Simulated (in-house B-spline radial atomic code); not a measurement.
**Db²³⁺: excited configurations**

Aim: the energies of several excited configurations of Db²³⁺ above a reference configuration, each from its own self-consistent run.

Method: Dirac-Hartree-Fock, average of configuration, Fermi nucleus, basis-set limit. Code: in-house B-spline radial atomic code version 1.

## 1. What is computed

| Item | Value |
| --- | --- |
| element | dubnium (Z = 105) |
| charge | +23 |
| electrons | 82 |
| configuration | [Xe] 4f14 5d10 5f2 6s2 |
| Hamiltonian | Dirac-Coulomb |
| nucleus | Fermi, rms radius 5.960 fm |

The outer shells:

[Xe] 4f14 5d10 5f2 6s2
```
[Xe] core
4f [↑↓][↑↓][↑↓][↑↓][↑↓][↑↓][↑↓]
5d [↑↓][↑↓][↑↓][↑↓][↑↓]
5f [↑ ][↑ ][  ][  ][  ][  ][  ]
6s [↑↓]
```

The boxes only draw the lowest term's filling; these runs average over all states of the configuration.

The configuration is taken from the isoelectronic series, and need not be the lowest at this charge.

Input settings:

```ini
Z = 105
electrons = 82.0
configuration = [Xe] 4f14 5d10 5f2 6s2
hamiltonian = dirac
method = hf
spin_polarised = False
nucleus = fermi
rms_radius = 5.959947587995139
mass_number = 268
atomic_mass = 268.125669
speed_of_light = 137.035999084
```

From the earlier run of the reference: total energy -39510.318525 hartree. Levels, eight at most:

| orbital | occupation | energy (eV) | <r> (bohr) |
| --- | --- | --- | --- |
| 5s1/2 | 2 | -1136.47 | 0.5086 |
| 5p1/2 | 2 | -1037.06 | 0.5194 |
| 5p3/2 | 4 | -890.00 | 0.5879 |
| 5d3/2 | 4 | -738.21 | 0.6159 |
| 5d5/2 | 6 | -714.73 | 0.6361 |
| 6s1/2 | 2 | -548.02 | 0.9219 |
| 5f5/2 | 0.857143 | -543.18 | 0.6932 |
| 5f7/2 | 1.14286 | -538.09 | 0.7024 |

## 2. Run with [Xe] 4f13 5d10 5f2 6s2 8s1

The settings differ from step 1 so:

```diff
@@ -2,3 +2,3 @@
 electrons = 82.0
-configuration = [Xe] 4f14 5d10 5f2 6s2
+configuration = [Xe] 4f13 5d10 5f2 6s2 8s1
 hamiltonian = dirac
```

Results of the run (chosen fields of its result record, rounded):

```text
{
  "status": "converged",
  "scf [iteration, energy, orbital gradient]": [
    [1, -39403.881423, 3.72],
    [2, -39462.7890985, 0.947],
    [3, -39469.5753913, 0.286],
    [4, -39470.2215512, 0.0944],
    [5, -39470.2834313, 0.0342],
    [6, -39470.2932134, 0.00303],
    [7, -39470.293245, 6.68e-05],
    [8, -39470.2932451, 1.29e-06],
    [9, -39470.2932451, 3.52e-08]
  ],
  "energy [hartree]": {"total": -39470.2932451, "kinetic": 52831.751594, "nuclear": -104204.57795, "coulomb": 12469.3072812, "exact_exchange": -566.774170058},
  "breit [hartree]": {"gaunt": 68.82723, "retardation": -7.099468, "frequency_dependence": -1.901105},
  "qed [hartree]": {"self_energy": 62.15323, "uehling": -19.48641, "wichmann_kroll": 1.179829},
  "recoil [hartree]": 0.04229987,
  "total_with_corrections [hartree]": -39366.5776454,
  "orbitals [hartree, bohr; first row names the columns]": [
    ["name", "occ", "eps", "<r>"],
    ["1s1/2", 2.0, -5978.0302, 0.01106],
    ["2s1/2", 2.0, -1204.6683, 0.045463],
    ["2p1/2", 2.0, -1167.6193, 0.035985],
    ["2p3/2", 4.0, -889.21963, 0.048125],
    ["3s1/2", 2.0, -337.60032, 0.11935],
    ["3p1/2", 2.0, -320.43948, 0.11117],
    ["3p3/2", 4.0, -253.53326, 0.13269],
    ["3d3/2", 4.0, -227.30802, 0.11367],
    ["3d5/2", 6.0, -215.0803, 0.11973],
    ["4s1/2", 2.0, -110.84583, 0.25571],
    ["4p1/2", 2.0, -102.70526, 0.25209],
    ["4p3/2", 4.0, -83.716389, 0.29067],
    ["4d3/2", 4.0, -71.082848, 0.28273],
    ["4d5/2", 6.0, -67.785801, 0.29348],
    ["5s1/2", 2.0, -42.980958, 0.50443],
    ["5p1/2", 2.0, -39.301503, 0.51466],
    ["5p3/2", 4.0, -33.762256, 0.58167],
    ["4f5/2", 5.5714, -51.317441, 0.27343],
    ["4f7/2", 7.4286, -50.380161, 0.27842],
    ["5d3/2", 4.0, -28.134912, 0.60748],
    ["5d5/2", 6.0, -27.241343, 0.62708],
    ["5f5/2", 0.85714, -20.864846, 0.67774],
    ["5f7/2", 1.1429, -20.665814, 0.68668],
    ["6s1/2", 2.0, -20.775657, 0.90824],
    ["8s1/2", 1.0, -8.48616, 2.1447]
  ],
  "sum_r [bohr^k]": {"-1": 992.8897, "1": 27.08831, "2": 18.07745},
  "energy_minus_base [hartree]": 40.0252803,
  "energy_minus_base_with_corrections [hartree]": 40.0378614
}
```

Wall time 1.4 s (1 thread, shared host).

energy_minus_base is the energy less that of the reference run.

## 3. [Xe] 4f13 5d10 5f2 6s2 9d1

The settings differ from step 2 so:

```diff
@@ -2,3 +2,3 @@
 electrons = 82.0
-configuration = [Xe] 4f13 5d10 5f2 6s2 8s1
+configuration = [Xe] 4f13 5d10 5f2 6s2 9d1
 hamiltonian = dirac
```

Results of the run:

```text
{
  "status": "converged",
  "scf [iteration, energy, orbital gradient]": [
    [1, -39400.3207363, 3.64],
    [2, -39459.210113, 0.951],
    [3, -39466.182599, 0.285],
    [4, -39466.8418663, 0.0925],
    [5, -39466.9042696, 0.0342],
    [6, -39466.9143121, 0.00309],
    [7, -39466.9143442, 8.46e-05],
    [8, -39466.9143442, 3.28e-06],
    [9, -39466.9143442, 8.79e-08]
  ],
  "energy [hartree]": {"total": -39466.9143442, "kinetic": 52826.5366171, "nuclear": -104180.841129, "coulomb": 12454.1039219, "exact_exchange": -566.713754008},
  "breit [hartree]": {"gaunt": 68.82294, "retardation": -7.098993, "frequency_dependence": -1.901264},
  "qed [hartree]": {"self_energy": 62.14633, "uehling": -19.48407, "wichmann_kroll": 1.179699},
  "recoil [hartree]": 0.04229353,
  "total_with_corrections [hartree]": -39363.2074128,
  "orbitals [hartree, bohr; first row names the columns]": [
    ["name", "occ", "eps", "<r>"],
    ["1s1/2", 2.0, -5978.2342, 0.01106],
    ["2s1/2", 2.0, -1204.8613, 0.045463],
    ["2p1/2", 2.0, -1167.8158, 0.035985],
    ["2p3/2", 4.0, -889.41406, 0.048125],
    ["3s1/2", 2.0, -337.78973, 0.11936],
    ["3p1/2", 2.0, -320.63109, 0.11117],
    ["3p3/2", 4.0, -253.72439, 0.13269],
    ["3d3/2", 4.0, -227.49987, 0.11367],
    ["3d5/2", 6.0, -215.27203, 0.11973],
    ["4s1/2", 2.0, -111.03189, 0.25572],
    ["4p1/2", 2.0, -102.89389, 0.25208],
    ["4p3/2", 4.0, -83.903909, 0.29066],
    ["4d3/2", 4.0, -71.271448, 0.28271],
    ["4d5/2", 6.0, -67.974127, 0.29346],
    ["5s1/2", 2.0, -43.159618, 0.50443],
    ["5p1/2", 2.0, -39.483131, 0.51458],
    ["5p3/2", 4.0, -33.94124, 0.58154],
    ["4f5/2", 5.5714, -51.50611, 0.27342],
    ["4f7/2", 7.4286, -50.568728, 0.2784],
    ["5d3/2", 4.0, -28.313981, 0.60729],
    ["5d5/2", 6.0, -27.419693, 0.62687],
    ["5f5/2", 0.85714, -21.041553, 0.67735],
    ["5f7/2", 1.1429, -20.842199, 0.68628],
    ["6s1/2", 2.0, -20.937065, 0.90809],
    ["9d3/2", 0.4, -5.1431475, 3.4014],
    ["9d5/2", 0.6, -5.0828014, 3.4428]
  ],
  "sum_r [bohr^k]": {"-1": 992.6636, "1": 28.36566, "2": 26.06134},
  "energy_minus_base [hartree]": 43.4041811,
  "energy_minus_base_with_corrections [hartree]": 43.408094
}
```

It took 1.6 s on 1 thread, shared host.

## 4. Run with [Xe] 4f13 5d10 5f2 5g1 6s2

The settings differ from step 3 so:

```diff
@@ -2,3 +2,3 @@
 electrons = 82.0
-configuration = [Xe] 4f13 5d10 5f2 6s2 9d1
+configuration = [Xe] 4f13 5d10 5f2 5g1 6s2
 hamiltonian = dirac
```

Results of the run:

```text
{
  "status": "converged",
  "scf [iteration, energy, orbital gradient]": [
    [1, -39408.3802927, 3.64],
    [2, -39466.7485391, 0.975],
    [3, -39474.7218983, 0.281],
    [4, -39475.444978, 0.0887],
    [5, -39475.509562, 0.0333],
    [6, -39475.5206485, 0.00306],
    [7, -39475.5206822, 0.000124],
    [8, -39475.5206822, 4.86e-06],
    [9, -39475.5206822, 4.59e-07]
  ],
  "energy [hartree]": {"total": -39475.5206822, "kinetic": 52834.1892574, "nuclear": -104265.083272, "coulomb": 12522.5304367, "exact_exchange": -567.1571043},
  "breit [hartree]": {"gaunt": 68.81342, "retardation": -7.097706, "frequency_dependence": -1.901098},
  "qed [hartree]": {"self_energy": 62.1441, "uehling": -19.4835, "wichmann_kroll": 1.179667},
  "recoil [hartree]": 0.04230001,
  "total_with_corrections [hartree]": -39371.8235014,
  "orbitals [hartree, bohr; first row names the columns]": [
    ["name", "occ", "eps", "<r>"],
    ["1s1/2", 2.0, -5977.4257, 0.01106],
    ["2s1/2", 2.0, -1204.04, 0.045462],
    ["2p1/2", 2.0, -1166.9983, 0.035985],
    ["2p3/2", 4.0, -888.59152, 0.048125],
    ["3s1/2", 2.0, -336.93913, 0.11935],
    ["3p1/2", 2.0, -319.78386, 0.11117],
    ["3p3/2", 4.0, -252.86941, 0.13268],
    ["3d3/2", 4.0, -226.65169, 0.11366],
    ["3d5/2", 6.0, -214.42152, 0.11972],
    ["4s1/2", 2.0, -110.14709, 0.25571],
    ["4p1/2", 2.0, -102.01085, 0.25207],
    ["4p3/2", 4.0, -83.019049, 0.29067],
    ["4d3/2", 4.0, -70.389223, 0.28273],
    ["4d5/2", 6.0, -67.091604, 0.2935],
    ["5s1/2", 2.0, -42.31205, 0.50522],
    ["5p1/2", 2.0, -38.642548, 0.51555],
    ["5p3/2", 4.0, -33.131517, 0.58322],
    ["4f5/2", 5.5714, -50.629153, 0.27347],
    ["4f7/2", 7.4286, -49.691406, 0.27847],
    ["5d3/2", 4.0, -27.523618, 0.60983],
    ["5d5/2", 6.0, -26.638642, 0.62975],
    ["5f5/2", 0.85714, -20.297141, 0.68311],
    ["5f7/2", 1.1429, -20.102221, 0.69227],
    ["5g7/2", 0.44444, -13.744941, 0.80737],
    ["5g9/2", 0.55556, -13.73207, 0.81044],
    ["6s1/2", 2.0, -20.305784, 0.91561]
  ],
  "sum_r [bohr^k]": {"-1": 993.4658, "1": 25.81387, "2": 13.82414},
  "energy_minus_base [hartree]": 34.7978431,
  "energy_minus_base_with_corrections [hartree]": 34.7920054
}
```

It took 1.6 s on 1 thread, shared host.

## 5. [Xe] 4f14 5d10 5f1 6s2 10p1

The settings differ from step 4 so:

```diff
@@ -2,3 +2,3 @@
 electrons = 82.0
-configuration = [Xe] 4f13 5d10 5f2 5g1 6s2
+configuration = [Xe] 4f14 5d10 5f1 6s2 10p1
 hamiltonian = dirac
```

Results of the run:

```text
{
  "status": "converged",
  "scf [iteration, energy, orbital gradient]": [
    [1, -39435.2469748, 3.52],
    [2, -39488.4649327, 0.907],
    [3, -39494.2558362, 0.272],
    [4, -39494.7968503, 0.091],
    [5, -39494.8486572, 0.034],
    [6, -39494.8567839, 0.0033],
    [7, -39494.8568268, 7.04e-05],
    [8, -39494.8568269, 3.78e-06],
    [9, -39494.8568269, 1.27e-07]
  ],
  "energy [hartree]": {"total": -39494.8568269, "kinetic": 52850.3772233, "nuclear": -104302.670979, "coulomb": 12528.5487598, "exact_exchange": -571.111830923},
  "breit [hartree]": {"gaunt": 68.83279, "retardation": -7.09815, "frequency_dependence": -1.900174},
  "qed [hartree]": {"self_energy": 62.1362, "uehling": -19.48171, "wichmann_kroll": 1.179559},
  "recoil [hartree]": 0.04228032,
  "total_with_corrections [hartree]": -39391.1460312,
  "orbitals [hartree, bohr; first row names the columns]": [
    ["name", "occ", "eps", "<r>"],
    ["1s1/2", 2.0, -5977.0446, 0.01106],
    ["2s1/2", 2.0, -1203.6051, 0.045461],
    ["2p1/2", 2.0, -1166.5768, 0.035984],
    ["2p3/2", 4.0, -888.15207, 0.048123],
    ["3s1/2", 2.0, -336.47632, 0.11937],
    ["3p1/2", 2.0, -319.32213, 0.11119],
    ["3p3/2", 4.0, -252.43078, 0.13273],
    ["3d3/2", 4.0, -226.20487, 0.1137],
    ["3d5/2", 6.0, -213.97765, 0.11977],
    ["4s1/2", 2.0, -110.03169, 0.25626],
    ["4p1/2", 2.0, -101.89535, 0.25268],
    ["4p3/2", 4.0, -83.02707, 0.29158],
    ["4d3/2", 4.0, -70.396063, 0.28386],
    ["4d5/2", 6.0, -67.128978, 0.29473],
    ["5s1/2", 2.0, -42.763627, 0.50733],
    ["5p1/2", 2.0, -39.09809, 0.51788],
    ["5p3/2", 4.0, -33.648777, 0.58544],
    ["4f5/2", 6.0, -50.514161, 0.27538],
    ["4f7/2", 8.0, -49.588778, 0.28046],
    ["5d3/2", 4.0, -28.03505, 0.61238],
    ["5d5/2", 6.0, -27.159975, 0.63213],
    ["5f5/2", 0.42857, -20.849157, 0.68536],
    ["5f7/2", 0.57143, -20.656744, 0.69429],
    ["6s1/2", 2.0, -20.863348, 0.91275],
    ["10p1/2", 0.33333, -4.4920227, 3.9851],
    ["10p3/2", 0.66667, -4.2833735, 4.181]
  ],
  "sum_r [bohr^k]": {"-1": 993.8238, "1": 28.79305, "2": 31.54763},
  "energy_minus_base [hartree]": 15.4616985,
  "energy_minus_base_with_corrections [hartree]": 15.4694756
}
```

It took 3.8 s on 1 thread, shared host.

## 6. Run with [Xe] 4f14 5d10 5f1 6s2 9s1

The settings differ from step 5 so:

```diff
@@ -2,3 +2,3 @@
 electrons = 82.0
-configuration = [Xe] 4f14 5d10 5f1 6s2 10p1
+configuration = [Xe] 4f14 5d10 5f1 6s2 9s1
 hamiltonian = dirac
```

Results of the run:

```text
{
  "status": "converged",
  "scf [iteration, energy, orbital gradient]": [
    [1, -39437.1219781, 3.55],
    [2, -39490.271939, 0.893],
    [3, -39496.0495042, 0.268],
    [4, -39496.5897701, 0.089],
    [5, -39496.6414673, 0.0339],
    [6, -39496.6495875, 0.00329],
    [7, -39496.6496304, 6.41e-05],
    [8, -39496.6496305, 2.16e-06],
    [9, -39496.6496305, 8.35e-08]
  ],
  "energy [hartree]": {"total": -39496.6496305, "kinetic": 52853.0104659, "nuclear": -104315.940871, "coulomb": 12537.4184966, "exact_exchange": -571.137721926},
  "breit [hartree]": {"gaunt": 68.83368, "retardation": -7.098206, "frequency_dependence": -1.899924},
  "qed [hartree]": {"self_energy": 62.13993, "uehling": -19.48306, "wichmann_kroll": 1.179632},
  "recoil [hartree]": 0.04228465,
  "total_with_corrections [hartree]": -39392.9352943,
  "orbitals [hartree, bohr; first row names the columns]": [
    ["name", "occ", "eps", "<r>"],
    ["1s1/2", 2.0, -5976.9299, 0.01106],
    ["2s1/2", 2.0, -1203.4933, 0.045461],
    ["2p1/2", 2.0, -1166.4633, 0.035984],
    ["2p3/2", 4.0, -888.03906, 0.048123],
    ["3s1/2", 2.0, -336.36573, 0.11937],
    ["3p1/2", 2.0, -319.21007, 0.11119],
    ["3p3/2", 4.0, -252.31905, 0.13273],
    ["3d3/2", 4.0, -226.09298, 0.1137],
    ["3d5/2", 6.0, -213.86583, 0.11977],
    ["4s1/2", 2.0, -109.92294, 0.25626],
    ["4p1/2", 2.0, -101.78503, 0.25269],
    ["4p3/2", 4.0, -82.917311, 0.29159],
    ["4d3/2", 4.0, -70.286226, 0.28387],
    ["4d5/2", 6.0, -67.019294, 0.29474],
    ["5s1/2", 2.0, -42.65872, 0.50733],
    ["5p1/2", 2.0, -38.991546, 0.51792],
    ["5p3/2", 4.0, -33.543494, 0.58551],
    ["4f5/2", 6.0, -50.40419, 0.27538],
    ["4f7/2", 8.0, -49.478874, 0.28047],
    ["5d3/2", 4.0, -27.930246, 0.61246],
    ["5d5/2", 6.0, -27.055536, 0.63223],
    ["5f5/2", 0.42857, -20.745465, 0.68556],
    ["5f7/2", 0.57143, -20.553219, 0.6945],
    ["6s1/2", 2.0, -20.766495, 0.91284],
    ["9s1/2", 1.0, -6.1458207, 2.9481]
  ],
  "sum_r [bohr^k]": {"-1": 993.9502, "1": 27.6274, "2": 22.35002},
  "energy_minus_base [hartree]": 13.6688949,
  "energy_minus_base_with_corrections [hartree]": 13.6802125
}
```

Run time: 1.4 s. Hardware: 1 thread, shared host.

## 7. The excitation energies

| net move | configuration | energy above the reference (eV) | with Breit, QED, recoil (eV) | largest <r> (bohr) |
| --- | --- | --- | --- | --- |
| 5f → 9s | [Xe] 4f14 5d10 5f1 6s2 9s1 | 371.95 | 372.26 | 2.95 |
| 5f → 10p | [Xe] 4f14 5d10 5f1 6s2 10p1 | 420.73 | 420.95 | 4.18 |
| 4f → 5g | [Xe] 4f13 5d10 5f2 5g1 6s2 | 946.90 | 946.74 | 0.916 |
| 4f → 8s | [Xe] 4f13 5d10 5f2 6s2 8s1 | 1089.14 | 1089.49 | 2.14 |
| 4f → 9d | [Xe] 4f13 5d10 5f2 6s2 9d1 | 1181.09 | 1181.19 | 3.44 |

Quantum defects of the promoted electron, δ = n − ζ/√(−2ε) with ζ = 24 and ε its orbital energy in hartree:

| promotion | δ |
| --- | --- |
| 5f → 9s | 2.154 |
| 5f → 10p | 1.866 |
| 4f → 8s | 2.174 |
| 4f → 9d | 1.490 |

What this shows: At the bottom stands 5f → 9s (371.95 eV), at the top 4f → 9d (1181.09 eV). Koopmans' estimate of the ionisation threshold is 538.09 eV; 3 configurations exceed it and could autoionise. The defect is largest for 8s (2.17) and least for 9d (1.49): low angular momentum penetrates the core, high angular momentum stays outside it. Two partly filled shells share a symmetry and can mix in the average, which may lower the energy, for: 4f → 5g; 4f → 8s; 4f → 9d. These are averages over configurations, without correlation, not spectroscopic levels.
